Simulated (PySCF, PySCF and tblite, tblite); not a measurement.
# C₇H₁₂O₃: conformers and averaged spectra

Aim: find the conformers of C₇H₁₂O₃ (`COC(=O)[C@@H]1CCCOC1`), weigh them, and average their properties.

Computed with tblite 0.8.0 (tight binding) and PySCF 2.14.0 (DFT, with response routines of our own); each step states its level. Atoms count from 0 throughout.

## 1. The starting structure

22 atoms, charge 0, multiplicity 1; geometry from: MMFF94s geometry.

Bonds of the start (Å): C0–H10 1.10, C0–H11 1.09, C0–H12 1.08, C0–O1 1.44, C2–C4 1.52, C2–O3 1.23, C4–C5 1.54, C4–C9 1.52, C4–H13 1.09, C5–C6 1.52, C5–H14 1.09, C5–H15 1.08, C6–C7 1.52, C6–H16 1.09, C6–H17 1.10, C7–H18 1.09, C7–H19 1.10, C7–O8 1.42, C9–H20 1.10, C9–H21 1.10, O1–C2 1.35, O8–C9 1.42.

## 2. GFN2-xTB relaxation, conformer 1

Job settings and geometry (Å):

```
{"job": {"xc": "GFN2-xTB", "basis": "xTB", "kind": "relax"}, "charge": 0, "multiplicity": 1}
C      3.732900     0.120400    -0.203500
O      2.405200     0.118300     0.347500
C      1.439900    -0.231200    -0.523900
O      1.614900    -0.491000    -1.714100
C      0.082900    -0.207500     0.165300
C     -0.951900    -1.058000    -0.593100
C     -2.333800    -0.872200     0.012800
C     -2.675000     0.608100     0.133100
O     -1.682200     1.292800     0.885500
C     -0.402600     1.234000     0.271900
H      3.790100     0.862900    -1.006500
H      4.423200     0.398600     0.589300
H      3.986900    -0.871100    -0.559400
H      0.199000    -0.639300     1.158300
H     -0.662100    -2.106300    -0.560000
H     -0.983400    -0.770300    -1.637500
H     -3.083700    -1.395000    -0.582200
H     -2.341400    -1.329100     1.017700
H     -2.777900     1.070700    -0.853700
H     -3.632900     0.725400     0.652600
H     -0.445200     1.733400    -0.708200
H      0.286700     1.825600     0.888600
```

Started as:

```sh
$ OMP_NUM_THREADS=1 python ens_run.py task.json out
```

The driver reads the study from task.json and runs its stages one after another.

Output:

```text
step      E/eV     max force
  0    -906.77031    2.323
  1    -906.80910    2.445
  2    -906.84533    0.266
  3    -906.85399    0.233
  4    -906.87361    0.217
  5    -906.87734    0.123
  6    -906.88043    0.095
  7    -906.88154    0.079
  8    -906.88254    0.077
  9    -906.88311    0.058
 10    -906.88369    0.073
 11    -906.88430    0.073
 12    -906.88499    0.080
 13    -906.88557    0.062
 14    -906.88601    0.043
 15    -906.88635    0.037
 16    -906.88635    0.037
 17    -906.88649    0.031
 18    -906.88674    0.045
 19    -906.88684    0.056
 20    -906.88698    0.038
 21    -906.88719    0.029
 22    -906.88729    0.034
 23    -906.88748    0.027
 24    -906.88762    0.025
 25    -906.88779    0.029
 26    -906.88797    0.038
 27    -906.88816    0.036
 28    -906.88830    0.023
 29    -906.88842    0.023
 30    -906.88853    0.031
 31    -906.88866    0.036
 32    -906.88879    0.027
 33    -906.88889    0.023
 34    -906.88896    0.019
 35    -906.88902    0.019
 36    -906.88907    0.017
 37    -906.88912    0.018
 38    -906.88918    0.021
 39    -906.88925    0.027
 40    -906.88932    0.022
 41    -906.88937    0.015
 42    -906.88941    0.013
 43    -906.88945    0.019
 44    -906.88951    0.027
 45    -906.88959    0.024
 46    -906.88966    0.020
 47    -906.88972    0.018
 48    -906.88979    0.024
 49    -906.88986    0.028
 50    -906.88993    0.020
 51    -906.88998    0.013
 52    -906.89001    0.012
 53    -906.89004    0.018
 54    -906.89008    0.017
 55    -906.89011    0.013
 56    -906.89012    0.009
 57    -906.89014    0.012
 58    -906.89015    0.013
 59    -906.89018    0.013
 60    -906.89021    0.014
 61    -906.89025    0.016
 62    -906.89029    0.014
 63    -906.89035    0.018
 64    -906.89042    0.019
 65    -906.89048    0.022
 66    -906.89054    0.019
 67    -906.89061    0.018
 68    -906.89066    0.020
 69    -906.89073    0.022
 70    -906.89080    0.038
 71    -906.89089    0.022
 72    -906.89098    0.030
 73    -906.89111    0.025
 74    -906.89126    0.030
 75    -906.89151    0.050
 76    -906.89172    0.046
 77    -906.89198    0.058
 78    -906.89216    0.026
 79    -906.89238    0.035
 80    -906.89250    0.042
 81    -906.89272    0.040
 82    -906.89285    0.034
 83    -906.89295    0.019
 84    -906.89301    0.028
 85    -906.89308    0.025
 86    -906.89316    0.026
 87    -906.89328    0.037
 88    -906.89339    0.023
 89    -906.89346    0.024
 90    -906.89355    0.018
 91    -906.89362    0.019
 92    -906.89370    0.027
 93    -906.89377    0.023
 94    -906.89387    0.020
 95    -906.89397    0.020
 96    -906.89404    0.021
 97    -906.89412    0.021
 98    -906.89420    0.020
 99    -906.89428    0.017
100    -906.89436    0.029
101    -906.89434    0.076
102    -906.89447    0.018
103    -906.89451    0.021
104    -906.89458    0.012
105    -906.89461    0.013
106    -906.89464    0.011
107    -906.89466    0.009
108    -906.89467    0.008
109    -906.89468    0.009
110    -906.89469    0.007
111    -906.89469    0.005
112    -906.89470    0.004
```

Gain 0.124 eV; displacement 0.25 Å root mean square.

**GFN2-xTB relaxation, conformer 2**

Job settings and geometry (Å):

```
{"job": {"xc": "GFN2-xTB", "basis": "xTB", "kind": "relax"}, "charge": 0, "multiplicity": 1}
C      3.418000    -0.061000     0.457300
O      1.983100    -0.174000     0.366900
C      1.454200     0.390300    -0.729400
O      2.080900     0.978900    -1.612900
C     -0.058600     0.243800    -0.745900
C     -0.723400     1.023400     0.382900
C     -2.218900     0.755300     0.411400
C     -2.493200    -0.740800     0.400700
O     -1.876500    -1.363500    -0.733900
C     -0.461700    -1.225900    -0.707100
H      3.699600     0.993600     0.501800
H      3.734400    -0.552100     1.380100
H      3.880600    -0.557200    -0.380600
H     -0.413200     0.668500    -1.703500
H     -0.535600     2.107100     0.272300
H     -0.285000     0.736300     1.362600
H     -2.671300     1.217000     1.302200
H     -2.676500     1.207600    -0.469900
H     -2.144400    -1.226100     1.319700
H     -3.572100    -0.920600     0.330900
H     -0.069900    -1.733300     0.178900
H     -0.061100    -1.748000    -1.585300
```

Output:

```text
step      E/eV     max force
  0    -906.73451    2.420
  1    -906.78835    2.556
  2    -906.82609    0.366
  3    -906.83458    0.261
  4    -906.85052    0.196
  5    -906.85641    0.199
  6    -906.86045    0.118
  7    -906.86185    0.080
  8    -906.86283    0.070
  9    -906.86362    0.075
 10    -906.86460    0.088
 11    -906.86575    0.078
 12    -906.86702    0.081
 13    -906.86805    0.077
 14    -906.86877    0.058
 15    -906.86931    0.048
 16    -906.86984    0.047
 17    -906.87032    0.043
 18    -906.87073    0.044
 19    -906.87106    0.036
 20    -906.87106    0.036
 21    -906.87119    0.028
 22    -906.87141    0.023
 23    -906.87145    0.029
 24    -906.87154    0.026
 25    -906.87163    0.024
 26    -906.87169    0.019
 27    -906.87176    0.019
 28    -906.87182    0.018
 29    -906.87186    0.014
 30    -906.87189    0.014
 31    -906.87192    0.012
 32    -906.87195    0.016
 33    -906.87198    0.014
 34    -906.87200    0.011
 35    -906.87202    0.009
 36    -906.87203    0.009
 37    -906.87205    0.010
 38    -906.87206    0.009
 39    -906.87208    0.008
 40    -906.87209    0.006
 41    -906.87210    0.007
 42    -906.87211    0.007
 43    -906.87212    0.008
 44    -906.87213    0.008
 45    -906.87214    0.007
 46    -906.87214    0.007
 47    -906.87215    0.008
 48    -906.87216    0.007
 49    -906.87216    0.005
 50    -906.87216    0.005
 51    -906.87217    0.005
 52    -906.87217    0.005
 53    -906.87218    0.006
 54    -906.87219    0.007
 55    -906.87220    0.007
 56    -906.87221    0.009
 57    -906.87222    0.009
 58    -906.87223    0.008
 59    -906.87224    0.006
 60    -906.87224    0.005
 61    -906.87225    0.005
 62    -906.87225    0.004
 63    -906.87225    0.004
```

The energy fell by 0.138 eV, and the atoms moved 0.05 Å (root mean square).

## 3. GFN2-xTB relaxation, conformer 3

Job settings and geometry (Å):

```
{"job": {"xc": "GFN2-xTB", "basis": "xTB", "kind": "relax"}, "charge": 0, "multiplicity": 1}
C      3.413700    -0.094100    -0.702000
O      2.306500     0.273300     0.134200
C      1.211100    -0.512800    -0.018600
O      1.135700    -1.461200    -0.787300
C      0.098700    -0.059200     0.930100
C     -1.120900    -0.992000     0.872600
C     -1.991500    -0.736700    -0.353500
C     -2.284600     0.747300    -0.503700
O     -1.073600     1.487800    -0.569600
C     -0.311700     1.382800     0.631200
H      3.748200    -1.104800    -0.469900
H      3.116200    -0.013500    -1.753100
H      4.219300     0.608800    -0.500200
H      0.534800    -0.118100     1.928100
H     -1.724700    -0.811000     1.776700
H     -0.811200    -2.042100     0.913700
H     -1.468000    -1.094100    -1.240900
H     -2.926300    -1.313600    -0.269100
H     -2.840000     0.918600    -1.433200
H     -2.905000     1.118100     0.322000
H      0.560800     2.042600     0.514900
H     -0.898000     1.793200     1.459300
```

Output:

```text
step      E/eV     max force
  0    -906.74897    1.918
  1    -906.78687    1.914
  2    -906.81229    0.280
  3    -906.81949    0.248
  4    -906.83561    0.160
  5    -906.83998    0.129
  6    -906.84310    0.099
  7    -906.84447    0.083
  8    -906.84589    0.091
  9    -906.84697    0.081
 10    -906.84803    0.073
 11    -906.84899    0.062
 12    -906.84984    0.061
 13    -906.85046    0.052
 14    -906.85094    0.056
 15    -906.85143    0.056
 16    -906.85200    0.052
 17    -906.85256    0.047
 18    -906.85305    0.058
 19    -906.85349    0.065
 20    -906.85391    0.054
 21    -906.85431    0.040
 22    -906.85466    0.042
 23    -906.85504    0.045
 24    -906.85551    0.060
 25    -906.85610    0.064
 26    -906.85665    0.047
 27    -906.85706    0.041
 28    -906.85738    0.039
 29    -906.85738    0.039
 30    -906.85754    0.033
 31    -906.85790    0.034
 32    -906.85801    0.040
 33    -906.85822    0.046
 34    -906.85837    0.035
 35    -906.85851    0.032
 36    -906.85863    0.027
 37    -906.85873    0.032
 38    -906.85884    0.030
 39    -906.85896    0.027
 40    -906.85907    0.026
 41    -906.85917    0.023
 42    -906.85926    0.021
 43    -906.85935    0.024
 44    -906.85946    0.029
 45    -906.85958    0.026
 46    -906.85970    0.026
 47    -906.85984    0.029
 48    -906.85999    0.029
 49    -906.86012    0.024
 50    -906.86023    0.023
 51    -906.86035    0.029
 52    -906.86050    0.035
 53    -906.86064    0.028
 54    -906.86077    0.026
 55    -906.86088    0.028
 56    -906.86100    0.034
 57    -906.86116    0.036
 58    -906.86130    0.028
 59    -906.86142    0.026
 60    -906.86149    0.020
 61    -906.86156    0.025
 62    -906.86162    0.019
 63    -906.86166    0.013
 64    -906.86170    0.016
 65    -906.86174    0.021
 66    -906.86179    0.019
 67    -906.86183    0.014
 68    -906.86188    0.013
 69    -906.86192    0.019
 70    -906.86197    0.023
 71    -906.86202    0.021
 72    -906.86207    0.015
 73    -906.86212    0.015
 74    -906.86218    0.019
 75    -906.86224    0.017
 76    -906.86229    0.017
 77    -906.86233    0.020
 78    -906.86238    0.020
 79    -906.86242    0.018
 80    -906.86247    0.016
 81    -906.86251    0.016
 82    -906.86255    0.018
 83    -906.86260    0.017
 84    -906.86266    0.018
 85    -906.86270    0.018
 86    -906.86274    0.014
 87    -906.86277    0.017
 88    -906.86281    0.015
 89    -906.86283    0.010
 90    -906.86285    0.007
 91    -906.86286    0.007
 92    -906.86287    0.009
 93    -906.86288    0.009
 94    -906.86289    0.010
 95    -906.86290    0.009
 96    -906.86292    0.008
 97    -906.86293    0.007
 98    -906.86294    0.012
 99    -906.86295    0.017
100    -906.86296    0.007
101    -906.86297    0.007
102    -906.86298    0.006
103    -906.86299    0.005
104    -906.86299    0.004
105    -906.86299    0.003
```

Relaxing gained 0.114 eV and moved the atoms by 0.12 Å on average (rms).

**GFN2-xTB relaxation, conformer 4**

Job settings and geometry (Å):

```
{"job": {"xc": "GFN2-xTB", "basis": "xTB", "kind": "relax"}, "charge": 0, "multiplicity": 1}
C      2.917600    -0.011300     1.263200
O      1.799400     0.201200     0.372700
C      1.049600    -0.911600     0.180800
O      1.277300    -2.002200     0.653100
C     -0.135600    -0.652700    -0.746100
C     -0.227700     0.761900    -1.345800
C     -0.817500     1.775300    -0.368300
C     -2.087200     1.236400     0.265600
O     -1.833900    -0.023100     0.894700
C     -1.432300    -1.028600    -0.029100
H      2.556000    -0.327600     2.249800
H      3.599700    -0.745200     0.844700
H      3.430500     0.944900     1.383700
H      0.029300    -1.344600    -1.593400
H     -0.874800     0.732900    -2.226400
H      0.751700     1.113800    -1.683000
H     -0.089500     1.982500     0.431500
H     -1.020600     2.713900    -0.876500
H     -2.457700     1.928600     1.031700
H     -2.883200     1.114700    -0.478100
H     -1.323900    -1.955600     0.531400
H     -2.237400    -1.181000    -0.757300
```

Output:

```text
step      E/eV     max force
  0    -906.71105    1.359
  1    -906.76392    0.551
  2    -906.77779    0.468
  3    -906.78745    0.405
  4    -906.79742    0.319
  5    -906.80584    0.144
  6    -906.80779    0.105
  7    -906.80911    0.059
  8    -906.80976    0.070
  9    -906.81050    0.066
 10    -906.81117    0.059
 11    -906.81190    0.054
 12    -906.81255    0.054
 13    -906.81311    0.049
 14    -906.81362    0.053
 15    -906.81422    0.051
 16    -906.81495    0.071
 17    -906.81577    0.068
 18    -906.81652    0.051
 19    -906.81716    0.048
 20    -906.81768    0.053
 21    -906.81809    0.040
 22    -906.81840    0.037
 23    -906.81840    0.037
 24    -906.81855    0.035
 25    -906.81898    0.029
 26    -906.81912    0.034
 27    -906.81950    0.040
 28    -906.81976    0.041
 29    -906.82008    0.057
 30    -906.82035    0.056
 31    -906.82060    0.033
 32    -906.82083    0.027
 33    -906.82100    0.027
 34    -906.82121    0.036
 35    -906.82138    0.025
 36    -906.82151    0.026
 37    -906.82162    0.025
 38    -906.82174    0.028
 39    -906.82191    0.031
 40    -906.82211    0.031
 41    -906.82234    0.035
 42    -906.82258    0.040
 43    -906.82283    0.039
 44    -906.82307    0.029
 45    -906.82332    0.033
 46    -906.82356    0.039
 47    -906.82379    0.034
 48    -906.82395    0.024
 49    -906.82404    0.015
 50    -906.82409    0.013
 51    -906.82412    0.012
 52    -906.82416    0.012
 53    -906.82419    0.014
 54    -906.82422    0.015
 55    -906.82424    0.013
 56    -906.82425    0.008
 57    -906.82426    0.006
 58    -906.82426    0.007
 59    -906.82427    0.008
 60    -906.82429    0.010
 61    -906.82430    0.009
 62    -906.82432    0.008
 63    -906.82433    0.009
 64    -906.82434    0.008
 65    -906.82436    0.008
 66    -906.82437    0.007
 67    -906.82438    0.008
 68    -906.82439    0.007
 69    -906.82440    0.005
 70    -906.82440    0.005
 71    -906.82441    0.006
 72    -906.82441    0.007
 73    -906.82442    0.007
 74    -906.82443    0.005
 75    -906.82443    0.004
 76    -906.82443    0.004
```

Gain 0.113 eV; displacement 0.09 Å root mean square.

## 4. Shieldings, conformer 1: PBE0/6-31G*

Job settings and geometry (Å):

```
{"job": {"xc": "PBE0", "basis": "6-31G*", "kind": "nmr", "pop": true}, "charge": 0, "multiplicity": 1}
C      3.748197    -0.128589    -0.205831
O      2.434223    -0.195131     0.335320
C      1.422658    -0.000555    -0.515918
O      1.567683     0.225391    -1.688781
C      0.088866    -0.072936     0.191412
C     -0.865984    -1.013392    -0.553367
C     -2.253998    -0.929177     0.076113
C     -2.713480     0.528141     0.105589
O     -1.801988     1.343615     0.808666
C     -0.530808     1.338695     0.216538
H      3.822650     0.698585    -0.913875
H      4.420947     0.019254     0.635065
H      3.986295    -1.060126    -0.722879
H      0.243614    -0.416510     1.217201
H     -0.489915    -2.037376    -0.512956
H     -0.908439    -0.707446    -1.601306
H     -2.967562    -1.527283    -0.490977
H     -2.215867    -1.309914     1.098565
H     -2.827706     0.900842    -0.924397
H     -3.666330     0.630323     0.628784
H     -0.585048     1.715484    -0.816828
H      0.081581     2.017490     0.814373
```

Output:

```text
coarse grid: 18304 points
cycle   1  E = -498.9713848961  dE =  1.597e+00  |g| = 9.844e-01  |ddm| = 4.311e+00
cycle   2  E = -498.6274821748  dE =  3.439e-01  |g| = 1.678e+00  |ddm| = 2.096e+00
cycle   3  E = -499.1466589461  dE = -5.192e-01  |g| = 2.719e-01  |ddm| = 1.459e+00
cycle   4  E = -499.1602716100  dE = -1.361e-02  |g| = 9.550e-02  |ddm| = 2.806e-01
cycle   5  E = -499.1618384095  dE = -1.567e-03  |g| = 2.358e-02  |ddm| = 7.784e-02
cycle   6  E = -499.1619617505  dE = -1.233e-04  |g| = 6.203e-03  |ddm| = 2.781e-02
cycle   7  E = -499.1619700514  dE = -8.301e-06  |g| = 1.353e-03  |ddm| = 6.654e-03
final grid: 176544 points
cycle   8  E = -499.0739685671  dE = -3.456e-05  |g| = 1.486e-02  |ddm| = 3.542e-02
cycle   9  E = -499.0739168372  dE =  5.173e-05  |g| = 2.219e-02  |ddm| = 2.876e-02
cycle  10  E = -499.0740147522  dE = -9.791e-05  |g| = 2.325e-03  |ddm| = 1.748e-02
cycle  11  E = -499.0740157964  dE = -1.044e-06  |g| = 5.542e-04  |ddm| = 2.019e-03
cycle  12  E = -499.0740158501  dE = -5.368e-08  |g| = 1.925e-04  |ddm| = 5.693e-04
cycle  13  E = -499.0740158573  dE = -7.231e-09  |g| = 4.442e-05  |ddm| = 1.943e-04
cycle  14  E = -499.0740158578  dE = -4.261e-10  |g| = 9.147e-06  |ddm| = 5.676e-05
converged SCF energy = -499.0740158578

GIAO shielding tensors (ppm)
atom      isotropic    diamagn.    paramagn.     s11        s22        s33       span
  0 C      146.589     241.360     -94.771    117.168    133.987    188.612     71.444
  1 O      165.563     396.566    -231.004      1.578    238.408    256.703    255.125
  2 C       31.423     250.586    -219.163    -56.547     60.325     90.490    147.037
  3 O      -40.792     400.624    -441.416   -295.332   -178.080    351.036    646.367
  4 C      152.561     248.575     -96.014    137.422    142.616    177.646     40.223
  5 C      168.505     245.663     -77.158    160.986    169.541    174.988     14.002
  6 C      170.880     244.668     -73.788    163.376    171.104    178.161     14.786
  7 C      130.218     240.638    -110.419    107.629    118.259    164.768     57.139
  8 O      300.673     389.498     -88.825    258.324    306.096    337.600     79.276
  9 C      127.532     244.687    -117.154    102.453    117.545    162.599     60.146
 10 H       28.091      26.944       1.147     24.239     26.777     33.258      9.019
 11 H       28.975      27.562       1.413     25.079     27.541     34.306      9.226
 12 H       28.965      27.052       1.913     24.668     27.059     35.168     10.500
 13 H       29.772      32.885      -3.113     26.113     29.085     34.117      8.003
 14 H       30.478      31.006      -0.529     25.671     29.744     36.018     10.347
 15 H       30.350      31.849      -1.499     26.433     30.048     34.569      8.136
 16 H       31.065      29.364       1.701     27.036     28.665     37.494     10.458
 17 H       30.723      29.888       0.834     27.005     28.849     36.313      9.308
 18 H       28.824      28.781       0.043     24.473     28.118     33.880      9.407
 19 H       28.346      28.425      -0.078     23.952     27.389     33.698      9.746
 20 H       28.756      31.021      -2.264     24.109     29.735     32.425      8.316
 21 H       28.291      30.261      -1.970     23.624     29.144     32.106      8.482
```

Wall time 29 s (1 thread of Arm Neoverse V1, shared host).

This run: HOMO -7.03 eV, LUMO 0.57 eV; dipole 1.47 D.

[end of part 1 of 2]
